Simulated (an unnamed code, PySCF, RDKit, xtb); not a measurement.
# GaSi2H9O: which of the isomers drawn lies lowest?, part 2 of 2

A sample of isomers of GaSi2H9O is drawn. Aim: find which of them has the lowest free energy at 298.15 K, then its properties. The sample is small against all isomers, and the most stable one of this formula need not be in it. One structure proposed beforehand is put among the starts (marked given), to see whether the search confirms or beats it.

xtb, the unnamed code and PySCF; isolated molecules.

### Step 11. c268ar at MP2/def2-TZVPP

input.yaml

```yaml
crystal:
  periodic: [false, false, false]
  atoms:
    - {symbol: Ga, position_ang: [-0.326340, -1.692816, -0.968973]}
    - {symbol: O, position_ang: [-0.075350, 0.164346, 0.135307]}
    - {symbol: Si, position_ang: [-0.304350, 1.555450, -0.822930]}
    - {symbol: Si, position_ang: [0.582914, -0.060719, 1.691660]}
    - {symbol: H, position_ang: [-1.555086, 1.360170, -1.597654]}
    - {symbol: H, position_ang: [-0.429774, 2.705653, 0.118496]}
    - {symbol: H, position_ang: [0.874076, 1.743126, -1.709364]}
    - {symbol: H, position_ang: [-0.179564, -1.154128, 2.344143]}
    - {symbol: H, position_ang: [0.401955, 1.228442, 2.420063]}
    - {symbol: H, position_ang: [2.028620, -0.385380, 1.573551]}
    - {symbol: H, position_ang: [-1.839499, -1.984712, -0.644544]}
    - {symbol: H, position_ang: [0.794040, -2.461871, -0.159250]}
    - {symbol: H, position_ang: [0.048959, -1.052261, -2.365702]}
basis:
  gaussian:
    orbitals: def2-TZVPP
total_charge: 0
magnetization:
  spin_polarized: false
correlation:
  method: mp2
  frozen_orbitals: {Si: 5, Ga: 9, H: 0, O: 1}
```

Started as:

```sh
$ dft run input.yaml --threads 2 --pin off --max-ram 6090MiB --events-out events.jsonl --progress --plain --runs-dir runs
```

What it wrote, shortened:

```text
Warning: RAYON_NUM_THREADS=2 ignored (pool sized by the plan → 2); use --threads N
Functional definition: HF
  name "HF"
[...]
1671 factors; integrals over basis functions are off by at most 9.2e-4 eV
[...]
mean field -70241.65720918 eV, -2581.3332909322 hartree, gradient 2.8e-6 eV, S^2 0.000000; 0 other end points of the search recorded, 0 dependent functions left out
20 core orbitals not correlated: weight in the atoms' cores, before any rotation towards them, 1.000 or more for the frozen orbitals, at most 0.000 for the correlated occupied ones
reference -70241.65720918 eV, -2581.3332909322 hartree; 18, 18 occupied and 251, 251 virtual orbitals, 1671 factors
second order -20.42656265 eV of doubles, -0.00000000 eV of singles
Total energy: -70262.08377183 eV, -2582.0839532639 hartree
```

Wall time 6 s (2 threads of Intel Xeon 6975P-C (Granite Rapids), shared host); peak memory 0.84 GiB.

### Step 12. c704b at CCSD(T)/def2-SVP

input.yaml

```yaml
crystal:
  periodic: [false, false, false]
  atoms:
    - {symbol: Ga, position_ang: [-0.065376, 0.601003, -1.250123]}
    - {symbol: O, position_ang: [2.037546, 0.612708, -0.774734]}
    - {symbol: Si, position_ang: [2.867596, -0.877376, -0.620701]}
    - {symbol: Si, position_ang: [-0.772858, 1.253842, 0.968369]}
    - {symbol: H, position_ang: [4.244038, -0.533287, -0.162299]}
    - {symbol: H, position_ang: [2.880999, -1.501206, -1.964919]}
    - {symbol: H, position_ang: [2.182957, -1.731115, 0.384879]}
    - {symbol: H, position_ang: [2.338160, 1.356353, -0.238634]}
    - {symbol: H, position_ang: [-0.101853, 1.653117, -2.421550]}
    - {symbol: H, position_ang: [-0.030414, -0.942692, -1.609530]}
    - {symbol: H, position_ang: [-0.621111, 0.154471, 1.980142]}
    - {symbol: H, position_ang: [-2.186589, 1.743846, 1.061886]}
    - {symbol: H, position_ang: [0.096596, 2.379183, 1.468456]}
basis:
  gaussian:
    orbitals: def2-SVP
magnetization:
  spin_polarized: false
  initial_magnetization: 0
correlation:
  method: ccsd_t
  frozen_orbitals: {Si: 5, Ga: 9, H: 0, O: 1}
```

Started as:

```sh
$ dft run input.yaml --threads 2 --pin off --max-ram 6090MiB --events-out events.jsonl --progress --plain --runs-dir runs
```

What it wrote, shortened:

```text
Warning: RAYON_NUM_THREADS=2 ignored (pool sized by the plan → 2); use --threads N
Functional definition: HF
  name "HF"
[...]
1249 factors; integrals over basis functions are off by at most 1.5e-3 eV
[...]
mean field -70225.70621398 eV, -2580.7471026705 hartree, gradient 1.1e-6 eV, S^2 0.000000; 0 other end points of the search recorded, 0 dependent functions left out
20 core orbitals not correlated: weight in the atoms' cores, before any rotation towards them, 1.000 or more for the frozen orbitals, at most 0.000 for the correlated occupied ones
reference -70225.70621398 eV, -2580.7471026705 hartree; 18, 18 occupied and 89, 89 virtual orbitals, 1249 factors
second order -17.07418654 eV of doubles, -0.00000000 eV of singles
cycle   1  -17.76889637 eV  change   -6.9e-1 eV  update   1.1e-1
[...]
cycle   8  -18.57363654 eV  change    7.1e-6 eV  update   3.0e-5
perturbative correction -0.46916824 eV, -0.0172416148 hartree
Total energy: -70244.74901876 eV, -2581.4469128384 hartree
```

Wall time 8.4 s (2 threads of Intel Xeon 6975P-C (Granite Rapids), shared host); peak memory 0.7 GiB.

### Step 13. Putting it together

Energies in kcal/mol from c268ar; G adds the thermal terms to the CCSD(T)/def2-SVP + MP2/def2-TZVPP - MP2/def2-SVP energy. The columns left of the relaxed level are at the tight-binding geometries, except for labels with r, relaxed at the screening level.

```
 label                     SMILES     spin  r2SCAN-D4/def2-SVP  PBE0-D4/def2-SVP  HF/def2-SVP  MP2/def2-SVP  CCSD(T)/def2-SVP + MP2/def2-TZVPP - MP2/def2-SVP     G  share at equilibrium     T1
c268ar  [SiH3][O]([SiH3])[GaH3] ‡  singlet                 0.0               0.0          0.0           0.0                                               0.0   0.0               100.0 %  0.012
 c704b   [SiH3][OH+][GaH2-][SiH3]  singlet                19.1              12.3         19.5          18.0                                              18.2  18.1               < 0.1 %  0.012
```

‡ marks the bonded skeleton alone, with all bonds drawn single: no Lewis structure was assigned that passes a check against the bond lengths.

Lowest found: c268ar, `[SiH3][O]([SiH3])[GaH3]` ‡, a singlet. Bond lengths: Ga1–O2 2.175 Å, O2–Si3 1.705 Å, O2–Si4 1.705 Å, Si3–H5 1.484 Å, Si3–H6 1.492 Å, Si3–H7 1.486 Å, Si4–H8 1.484 Å, Si4–H9 1.492 Å, Si4–H10 1.486 Å, Ga1–H11 1.575 Å, Ga1–H12 1.582 Å, Ga1–H13 1.582 Å. Some angles: Ga1–O2–Si3 113.3°, Ga1–O2–Si4 113.3°, Si3–O2–Si4 132.3°, O2–Ga1–H11 99.5°, O2–Ga1–H12 94.2°, O2–Ga1–H13 94.3°, O2–Si3–H5 107.4°, O2–Si3–H6 106.6°, O2–Si3–H7 109.4°, O2–Si4–H8 107.5°.

```xyz
13

Ga   -0.3263   -1.6928   -0.9690
O    -0.0754    0.1643    0.1353
Si   -0.3044    1.5554   -0.8229
Si    0.5829   -0.0607    1.6917
H    -1.5551    1.3602   -1.5977
H    -0.4298    2.7057    0.1185
H     0.8741    1.7431   -1.7094
H    -0.1796   -1.1541    2.3441
H     0.4020    1.2284    2.4201
H     2.0286   -0.3854    1.5736
H    -1.8395   -1.9847   -0.6445
H     0.7940   -2.4619   -0.1593
H     0.0490   -1.0523   -2.3657
```

‡ marks the bonded skeleton alone, with all bonds drawn single: no Lewis structure was assigned that passes a check against the bond lengths.

### Step 14. Density, orbitals and dipole (PBE0/def2-SVPD)

input.yaml

```yaml
crystal:
  periodic: [false, false, false]
  atoms:
    - {symbol: Ga, position_ang: [-0.326340, -1.692816, -0.968973]}
    - {symbol: O, position_ang: [-0.075350, 0.164346, 0.135307]}
    - {symbol: Si, position_ang: [-0.304350, 1.555450, -0.822930]}
    - {symbol: Si, position_ang: [0.582914, -0.060719, 1.691660]}
    - {symbol: H, position_ang: [-1.555086, 1.360170, -1.597654]}
    - {symbol: H, position_ang: [-0.429774, 2.705653, 0.118496]}
    - {symbol: H, position_ang: [0.874076, 1.743126, -1.709364]}
    - {symbol: H, position_ang: [-0.179564, -1.154128, 2.344143]}
    - {symbol: H, position_ang: [0.401955, 1.228442, 2.420063]}
    - {symbol: H, position_ang: [2.028620, -0.385380, 1.573551]}
    - {symbol: H, position_ang: [-1.839499, -1.984712, -0.644544]}
    - {symbol: H, position_ang: [0.794040, -2.461871, -0.159250]}
    - {symbol: H, position_ang: [0.048959, -1.052261, -2.365702]}
basis:
  gaussian: {orbitals: def2-SVPD}
total_charge: 0
hamiltonian: {xc: {name: PBE0}}
output: {forces: true, orbitals: {seedname: orbitals}}
```

Started as:

```sh
$ dft run input.yaml --threads 2 --pin off --max-ram 6090MiB --events-out events.jsonl --progress --plain --runs-dir runs
```

What it wrote, shortened:

```text
Warning: RAYON_NUM_THREADS=2 ignored (pool sized by the plan → 2); use --threads N
Functional definition: PBE0
  name "PBE0"
[...]
1754 factors; integrals over basis functions are off by at most 1.3e-3 eV
[...]
mean field -70298.90313070 eV, -2583.4370397454 hartree, gradient 7.8e-5 eV, S^2 0.000000; 0 other end points of the search recorded, 0 dependent functions left out
[...]
Atom 8 at     0.401955     1.228442     2.420063 Å, force    -0.001233    -0.004204    -0.007144 eV/Å
Atom 9 at     2.028620    -0.385380     1.573551 Å, force    -0.012675    -0.008180    -0.021071 eV/Å
Atom 10 at    -1.839499    -1.984712    -0.644544 Å, force     0.031025     0.008603    -0.004886 eV/Å
Atom 11 at     0.794040    -2.461871    -0.159250 Å, force    -0.020606     0.013105    -0.012095 eV/Å
Atom 12 at     0.048959    -1.052261    -2.365702 Å, force    -0.008737    -0.009782     0.023794 eV/Å
Dipole moment:     0.113819     0.548024     0.311794 e Å
```

Wall time 4.5 s (2 threads of Intel Xeon 6975P-C (Granite Rapids), shared host); peak memory 0.57 GiB.

### Step 15. Electronic excitations (TD-CAM-B3LYP/def2-SVPD)

An in-house driver calls PySCF's response routines at TD-CAM-B3LYP/def2-SVPD; it has no typed input.

What it wrote:

```text
coarse grid: 47672 points
cycle   1  E = -2584.0320230738  dE = -6.642e-01  |g| = 7.716e-01  |ddm| = 3.828e+00
cycle   2  E = -2583.9570738620  dE =  7.495e-02  |g| = 1.030e+00  |ddm| = 1.468e+00
cycle   3  E = -2584.1290608202  dE = -1.720e-01  |g| = 9.638e-02  |ddm| = 8.787e-01
cycle   4  E = -2584.1307194996  dE = -1.659e-03  |g| = 4.629e-02  |ddm| = 1.675e-01
cycle   5  E = -2584.1309761141  dE = -2.566e-04  |g| = 6.758e-03  |ddm| = 4.116e-02
cycle   6  E = -2584.1309876265  dE = -1.151e-05  |g| = 4.915e-04  |ddm| = 1.545e-02
cycle   7  E = -2584.1309877471  dE = -1.206e-07  |g| = 1.042e-04  |ddm| = 2.113e-03
final grid: 96704 points
cycle   8  E = -2584.1309730242  dE = -3.499e-08  |g| = 8.975e-05  |ddm| = 4.714e-03
cycle   9  E = -2584.1309730248  dE = -6.939e-10  |g| = 1.003e-04  |ddm| = 6.551e-04
cycle  10  E = -2584.1309730263  dE = -1.412e-09  |g| = 1.310e-05  |ddm| = 1.071e-04
cycle  11  E = -2584.1309730263  dE = -4.911e-11  |g| = 7.638e-06  |ddm| = 6.373e-05
converged SCF energy = -2584.1309730263

Static polarisability (au): isotropic 89.298, principal 82.758 92.386 92.751

Singlet excitations
state   eV       nm        f      main configurations
  1   6.1433    201.8   0.00159   H->L 0.85
  2   6.2146    199.5   0.00122   H-1->L 0.87
  3   7.3246    169.3   0.00207   H-2->L 0.82
  4   7.4697    166.0   0.12511   H->L+1 0.69, H->L+2 0.19
  5   7.5330    164.6   0.05684   H-1->L+1 0.73, H-1->L+2 0.20
  6   7.7530    159.9   0.01608   H-1->L+2 0.35, H-1->L+4 0.19, H-1->L+1 0.10
  7   7.7929    159.1   0.01127   H->L+2 0.40, H->L+5 0.15, H->L+1 0.11
  8   7.8672    157.6   0.01445   H-3->L 0.84

Triplet excitations (Tamm-Dancoff, eV): 5.7821 5.8575 6.9250
```

The roots found:

```
excited state  energy (eV)  strength
            1        6.143    0.0016
            2        6.215    0.0012
            3        7.325    0.0021
            4        7.470    0.1251
            5        7.533    0.0568
            6        7.753    0.0161
            7        7.793    0.0113
            8        7.867    0.0144
```

### Step 16. NMR shieldings (GIAO PBE0/pcSseg-1)

An in-house driver calls PySCF's response routines at GIAO PBE0/pcSseg-1; it has no typed input.

What it wrote:

```text
coarse grid: 47672 points
cycle   1  E = -2583.5618239452  dE = -6.551e-01  |g| = 1.116e+00  |ddm| = 3.165e+00
cycle   2  E = -2583.3797088910  dE =  1.821e-01  |g| = 1.508e+00  |ddm| = 1.317e+00
cycle   3  E = -2583.6762637452  dE = -2.966e-01  |g| = 2.404e-01  |ddm| = 9.770e-01
cycle   4  E = -2583.6863557085  dE = -1.009e-02  |g| = 6.997e-02  |ddm| = 1.889e-01
cycle   5  E = -2583.6868406866  dE = -4.850e-04  |g| = 1.035e-02  |ddm| = 4.033e-02
cycle   6  E = -2583.6868594828  dE = -1.880e-05  |g| = 1.387e-03  |ddm| = 1.134e-02
cycle   7  E = -2583.6868598226  dE = -3.399e-07  |g| = 1.098e-04  |ddm| = 1.588e-03
final grid: 96704 points
cycle   8  E = -2583.6868602144  dE = -3.329e-08  |g| = 1.484e-04  |ddm| = 1.040e-03
cycle   9  E = -2583.6868602115  dE =  2.908e-09  |g| = 2.173e-04  |ddm| = 2.199e-04
cycle  10  E = -2583.6868602174  dE = -5.947e-09  |g| = 1.739e-05  |ddm| = 1.251e-04
cycle  11  E = -2583.6868602175  dE = -4.729e-11  |g| = 1.046e-05  |ddm| = 1.944e-05
converged SCF energy = -2583.6868602175

GIAO shielding tensors (ppm)
atom      isotropic    diamagn.    paramagn.     s11        s22        s33       span
  0 Ga    1425.791    2639.600   -1213.809   1358.087   1387.272   1532.016    173.929
  1 O      352.346     404.444     -52.098    320.001    364.982    372.056     52.055
  2 Si     367.125     878.753    -511.628    322.660    329.415    449.300    126.640
  3 Si     367.238     878.742    -511.504    323.113    329.381    449.221    126.108
  4 H       26.183      28.966      -2.783     22.568     25.092     30.889      8.321
  5 H       26.288      29.035      -2.746     22.773     24.925     31.167      8.394
  6 H       26.246      28.977      -2.731     23.076     24.482     31.179      8.103
  7 H       26.185      28.958      -2.774     22.579     25.066     30.909      8.330
  8 H       26.289      29.032      -2.743     22.770     24.935     31.162      8.392
  9 H       26.242      28.974      -2.732     23.067     24.489     31.171      8.105
 10 H       26.410      29.475      -3.065     20.216     23.260     35.754     15.538
 11 H       26.327      29.490      -3.163     19.612     24.491     34.878     15.266
 12 H       26.330      29.490      -3.160     19.636     24.463     34.891     15.255
```

Isotropic shieldings (absolute, not shifts):

```
atoms  shielding (ppm)
  Ga1           1425.8
   O2            352.3
  Si3            367.1
  Si4            367.2
   H5            26.18
   H6            26.29
   H7            26.25
   H8            26.18
   H9            26.29
  H10            26.24
  H11            26.41
  H12            26.33
  H13            26.33
```

### Step 17. The cation at the same geometry (PBE0/def2-SVPD)

Changes to input.yaml since step 14:

```diff
@@ -18,4 +18,4 @@
   gaussian: {orbitals: def2-SVPD}
-total_charge: 0
+total_charge: 1
+magnetization: {spin_polarized: true, initial_magnetization: 1}
 hamiltonian: {xc: {name: PBE0}}
-output: {forces: true, orbitals: {seedname: orbitals}}
```

Started as:

```sh
$ dft run input.yaml --threads 2 --pin off --max-ram 6090MiB --events-out events.jsonl --progress --plain --runs-dir runs
```

What it wrote, shortened:

```text
Warning: RAYON_NUM_THREADS=2 ignored (pool sized by the plan → 2); use --threads N
Functional definition: PBE0
  name "PBE0"
[...]
1701 factors; their error is unknown
[...]
mean field -70288.90923603 eV, -2583.0697708902 hartree, gradient 6.8e-6 eV, S^2 0.760583; 8 other end points of the search recorded, 0 dependent functions left out
reference -70288.90928110 eV, -2583.0697725467 hartree; 38, 37 occupied and 143, 144 virtual orbitals, 1701 factors
Total energy: -70288.90928110 eV, -2583.0697725467 hartree
```

It took 39 s on 2 threads of Intel Xeon 6975P-C (Granite Rapids), shared host; peak memory 1.2 GiB.

Difference from the parent: 9.99 eV.

### Step 18. The anion at the same geometry (PBE0/def2-SVPD)

Changes to input.yaml since step 17:

```diff
@@ -17,5 +17,11 @@
 basis:
-  gaussian: {orbitals: def2-SVPD}
-total_charge: 1
-magnetization: {spin_polarized: true, initial_magnetization: 1}
-hamiltonian: {xc: {name: PBE0}}
+  gaussian:
+    orbitals: def2-SVPD
+total_charge: -1
+magnetization:
+  spin_polarized: true
+  initial_magnetization: 1
+hamiltonian:
+  xc: pbe0
+scf:
+  lower_state_search: "off"
```

Started as:

```sh
$ dft run input.yaml --threads 2 --pin off --max-ram 6090MiB --events-out events.jsonl --progress --plain --runs-dir runs
```

What it wrote, shortened:

```text
Warning: RAYON_NUM_THREADS=2 ignored (pool sized by the plan → 2); use --threads N
Functional definition: PBE0
  name "PBE0"
[...]
1701 factors; their error is unknown
[...]
mean field -70298.61352867 eV, -2583.4263970669 hartree, gradient 4.6e-6 eV, S^2 0.752529; 0 other end points of the search recorded, 0 dependent functions left out
reference -70298.61360212 eV, -2583.4263997662 hartree; 39, 38 occupied and 142, 143 virtual orbitals, 1701 factors
Total energy: -70298.61360212 eV, -2583.4263997662 hartree
Checks for a lower state left out: stability, starts, cluster_reference, orbital_swaps, neighbouring_geometries, increment
```

Run time: 4.8 s. Hardware: 2 threads of Intel Xeon 6975P-C (Granite Rapids), shared host; peak memory 0.74 GiB.

Parent less the species with the added electron: -0.29 eV. The extra electron isn't bound at this geometry, so the number measures the basis, not the molecule.

### Step 19. The triplet at the same geometry (PBE0/def2-SVPD)

Changes to input.yaml since step 18:

```diff
@@ -1 +1,4 @@
+basis:
+  gaussian:
+    orbitals: def2-SVPD
 crystal:
@@ -16,12 +19,6 @@
     - {symbol: H, position_ang: [0.048959, -1.052261, -2.365702]}
-basis:
-  gaussian:
-    orbitals: def2-SVPD
-total_charge: -1
 magnetization:
   spin_polarized: true
-  initial_magnetization: 1
+  initial_magnetization: 2
 hamiltonian:
   xc: pbe0
-scf:
-  lower_state_search: "off"
```

Started as:

```sh
$ dft run input.yaml --threads 2 --pin off --max-ram 6090MiB --events-out events.jsonl --progress --plain --runs-dir runs
```

What it wrote, shortened:

```text
Warning: RAYON_NUM_THREADS=2 ignored (pool sized by the plan → 2); use --threads N
Functional definition: PBE0
  name "PBE0"
[...]
1701 factors; their error is unknown
[...]
mean field -70293.24016018 eV, -2583.2289294173 hartree, gradient 6.9e-6 eV, S^2 2.007547; 5 other end points of the search recorded, 0 dependent functions left out
reference -70293.24021384 eV, -2583.2289313890 hartree; 39, 37 occupied and 142, 144 virtual orbitals, 1701 factors
Total energy: -70293.24021384 eV, -2583.2289313890 hartree
```

It took 35 s on 2 threads of Intel Xeon 6975P-C (Granite Rapids), shared host; peak memory 1.2 GiB.

It lies 5.66 eV above the singlet.

### Step 20. What came out

The summary covers parts 1 to 2.

| quantity | value |
| --- | --- |
| lowest structure found | [SiH3][O]([SiH3])[GaH3] ‡, singlet |
| next finalist | [SiH3][OH+][GaH2-][SiH3], singlet, 18.1 kcal/mol higher in G |
| share at equilibrium, among the finalists | 100.0 % |
| funnel | 16 starts, 9 minima at GFN2-xTB, 5 screening runs, 2 rescued, 4 relaxed, 2 ranked |
| dipole moment (PBE0/def2-SVPD) | 3.08 D |
| HOMO energy (PBE0/def2-SVPD) | -7.82 eV |
| LUMO energy (PBE0/def2-SVPD) | -1.09 eV |
| HOMO–LUMO gap (PBE0/def2-SVPD) | 6.73 eV |
| lowest excitation (TD-CAM-B3LYP/def2-SVPD) | 6.14 eV (f = 0.002) |
| strongest of the states computed, same level | 7.47 eV (f = 0.125) |
| lowest triplet excitation, same level, Tamm-Dancoff | 5.78 eV |
| vertical ionisation energy | 9.99 eV |
| vertical electron affinity | -0.29 eV (unbound: the value depends on the basis) |
| vertical triplet less singlet | +5.66 eV |

The search ends on `[SiH3][O]([SiH3])[GaH3]` ‡. Among the finalists first place is clear (18.1 kcal/mol); structures outside the list aren't covered. r2SCAN-D4/def2-SVP, PBE0-D4/def2-SVP, HF/def2-SVP and MP2/def2-SVP already put its bonding pattern lowest among the structures in one piece. The structure proposed beforehand is the winner. Lowest found is not proven lowest: the search is finite, and each finalist counts with one conformer. Only 8 drawn patterns were tried, so whole families of isomers are missing, and the result ranks this sample alone.

‡ marks the bonded skeleton alone, with all bonds drawn single: no Lewis structure was assigned that passes a check against the bond lengths.
